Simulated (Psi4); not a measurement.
**SF6 (sulfur hexafluoride): HF/cc-pVTZ (density fitting, sweep point 6)**

What is the vertical ionisation energy of SF6 (sulfur hexafluoride) at HF/cc-pVTZ (density fitting, sweep point 6)? Input form: a Python script.

The calculation is run with Psi4 1.11.

### Step 1. The structure to begin with

SF6: 7 atoms, total charge 0, spin state singlet. As SMILES, `FS(F)(F)(F)(F)F`. The coordinates come from a PBE0-D4/def2-TZVP relaxation.

Bond lengths: F1–S2 1.565 Å, S2–F3 1.565 Å, S2–F4 1.565 Å, S2–F5 1.565 Å, S2–F6 1.565 Å, S2–F7 1.565 Å. Some angles: F1–S2–F3 90.0°, F1–S2–F4 90.0°, F1–S2–F5 180.0°, F1–S2–F6 90.0°, F1–S2–F7 90.0°, F3–S2–F4 180.0°, F3–S2–F5 90.0°, F3–S2–F6 90.0°, F3–S2–F7 90.0°, F4–S2–F5 90.0°.

### Step 2. The energy at HF/cc-pVTZ (density fitting, sweep point 6)

Input file run.py:

```python
import psi4

psi4.set_memory('1600 MB')
psi4.set_num_threads(1)
psi4.core.set_output_file('psi4.out', False)

mol = psi4.geometry("""
0 1
F     -0.566040    -1.308390     0.646140
S      0.000000     0.000000     0.000000
F      1.164640     0.012530     1.045590
F     -1.164600    -0.012550    -1.045640
F      0.565990     1.308430    -0.646120
F     -0.879260     0.858880     0.969040
F      0.879260    -0.858900    -0.969010
symmetry c1
""")

options = {'basis': 'cc-pVTZ', 'puream': True, 'scf_type': 'df'}
psi4.set_options(options)

E, wfn = psi4.energy('hf', molecule=mol, return_wfn=True)
print(f'total energy {E:.8f} hartree = {E * 27.211386:.5f} eV')
```

Run with:

```console
$ python run.py
```

psi4.out:

```text
[...]
  Running in c1 symmetry.
[...]
  Nuclear repulsion =  565.564093798421709
[...]
  Multiplicity = 1
[...]
  Nalpha       = 35
  Nbeta        = 35
[...]
    Number of basis functions: 214
[...]
   @DF-RHF iter   1:  -994.01949814621730    5.76888e-01   4.21968e-03 DIIS/ADIIS
[...]
   @DF-RHF iter   7:  -994.29852624874241   -1.30857e-07   3.05861e-07 DIIS
[...]
    Orbital Energies [Eh]
    ---------------------
    Doubly Occupied:
       1A    -92.455760     2A    -26.380138     3A    -26.380138
       4A    -26.380119     5A    -26.380118     6A    -26.380117
       7A    -26.380071     8A     -9.387430     9A     -7.075975
      10A     -7.075975    11A     -7.075975    12A     -1.834122
      13A     -1.706639    14A     -1.706638    15A     -1.706636
      16A     -1.652680    17A     -1.652679    18A     -1.093231
      19A     -0.918129    20A     -0.918129    21A     -0.918128
      22A     -0.826790    23A     -0.826790    24A     -0.826789
      25A     -0.732390    26A     -0.732389    27A     -0.725081
      28A     -0.725081    29A     -0.725080    30A     -0.712622
      31A     -0.712621    32A     -0.712621    33A     -0.675475
      34A     -0.675475    35A     -0.675474
[...]
  @DF-RHF Final Energy:  -994.29852624874241
   => Energetics <=
    Nuclear Repulsion Energy =            565.5640937984217089
    One-Electron Energy =               -2508.2382914221416286
    Two-Electron Energy =                 948.3756713749775145
    Total Energy =                       -994.2985262487424052
[...]
 Multipole Moments:
 ------------------------------------------------------------------------------------
     Multipole            Electronic (a.u.)      Nuclear  (a.u.)        Total (a.u.)
 ------------------------------------------------------------------------------------
 L = 1.  Multiply by 2.5417464519 to convert [e a0] to [Debye]
 Dipole X            :          0.0000103            0.0000021            0.0000124
 Dipole Y            :         -0.0000091            0.0000000           -0.0000091
 Dipole Z            :          0.0000007            0.0000000            0.0000007
 Magnitude           :                                                    0.0000154
[...]
```

The script printed:

```text
total energy -994.29852625 hartree = -27056.24100 eV
```

Run time: 7.2 s. Hardware: 1 thread of AMD EPYC 7B13 (Zen 3), shared host; peak memory 0.52 GiB.

### Step 3. The doublet cation, same level

Input file job.py:

```python
import psi4

psi4.set_memory(1600000000)
psi4.set_num_threads(1)
psi4.core.set_output_file('f6s.out', False)

m = psi4.geometry("""
1 2
F     -0.566040    -1.308390     0.646140
S      0.000000     0.000000     0.000000
F      1.164640     0.012530     1.045590
F     -1.164600    -0.012550    -1.045640
F      0.565990     1.308430    -0.646120
F     -0.879260     0.858880     0.969040
F      0.879260    -0.858900    -0.969010
symmetry c1
""")

psi4.set_options({
    'reference': 'uhf',
    'puream': True,
    'scf_type': 'df',
    'maxiter': 100,
})

result, w = psi4.energy('scf/cc-pVTZ', return_wfn=True)
print(f'total energy {result:.8f} hartree = {result * 27.211386:.5f} eV')
```

Run with:

```console
$ python job.py
```

f6s.out:

```text
[...]
  Running in c1 symmetry.
[...]
  Nuclear repulsion =  565.564093798421709
[...]
  Multiplicity = 2
[...]
  Nalpha       = 35
  Nbeta        = 34
[...]
    Number of basis functions: 214
[...]
   @DF-UHF iter   1:  -993.34929072215300    1.24710e+00   4.30944e-03 ADIIS/DIIS
[...]
   @DF-UHF iter  15:  -993.67516897756161   -5.58382e-07   7.32307e-07 DIIS
[...]
   @S^2 Observed:                7.841958581E-01
[...]
    Orbital Energies [Eh]
    ---------------------
    Alpha Occupied:
       1A    -92.737055     2A    -26.726268     3A    -26.726262
       4A    -26.726217     5A    -26.726207     6A    -26.633193
       7A    -26.633189     8A     -9.668115     9A     -7.357103
      10A     -7.357103    11A     -7.355446    12A     -2.136536
      13A     -2.035314    14A     -2.035275    15A     -1.985664
      16A     -1.952937    17A     -1.920867    18A     -1.379476
      19A     -1.224559    20A     -1.224544    21A     -1.180940
      22A     -1.168976    23A     -1.111889    24A     -1.111866
      25A     -1.067040    26A     -1.067005    27A     -1.050755
      28A     -1.042993    29A     -1.036144    30A     -1.001807
      31A     -0.991505    32A     -0.969122    33A     -0.969118
      34A     -0.949314    35A     -0.949303
[...]
  @DF-UHF Final Energy:  -993.67516897756161
   => Energetics <=
    Nuclear Repulsion Energy =            565.5640937984217089
    One-Electron Energy =               -2488.1451015585498681
    Two-Electron Energy =                 928.9058387825665477
    Total Energy =                       -993.6751689775616114
  UHF NO Occupations:
  HONO-2 :   33  A 1.9948033
  HONO-1 :   34  A 1.9945149
  HONO-0 :   35  A 1.0000000
  LUNO+0 :   36  A 0.0054851
  LUNO+1 :   37  A 0.0051967
[...]
 Multipole Moments:
 ------------------------------------------------------------------------------------
     Multipole            Electronic (a.u.)      Nuclear  (a.u.)        Total (a.u.)
 ------------------------------------------------------------------------------------
 L = 1.  Multiply by 2.5417464519 to convert [e a0] to [Debye]
 Dipole X            :         -0.0000033            0.0000021           -0.0000012
 Dipole Y            :          0.0000152            0.0000000            0.0000152
 Dipole Z            :          0.0000140            0.0000000            0.0000140
 Magnitude           :                                                    0.0000207
[...]
```

The script printed:

```text
total energy -993.67516898 hartree = -27039.27858 eV
```

It took 14 s on 1 thread of AMD EPYC 7B13 (Zen 3), shared host; peak memory 0.52 GiB.

### Step 4. Summary of results

At HF/cc-pVTZ (density fitting, sweep point 6):

| quantity | value |
| --- | --- |
| singlet SF6: total energy | -994.29853 Eh |
| singlet SF6: dipole moment | 0.00 D |
| singlet SF6: HOMO energy | -18.38 eV |
| singlet SF6: LUMO energy | 4.28 eV |
| singlet SF6: HOMO–LUMO gap | 22.66 eV |
| doublet cation: total energy | -993.67517 Eh |
| doublet cation: HOMO energy (highest over α and β) | -23.08 eV |
| doublet cation: LUMO energy (lowest over α and β) | -15.56 eV |
| doublet cation: ⟨S²⟩ | 0.784 |
| vertical ionisation energy (to the doublet cation) | 16.962 eV |

Removing an electron at fixed nuclei costs 16.96 eV (1637 kJ/mol). −ε(HOMO) before ionisation, 18.38 eV, is 1.42 eV above this ionisation energy.
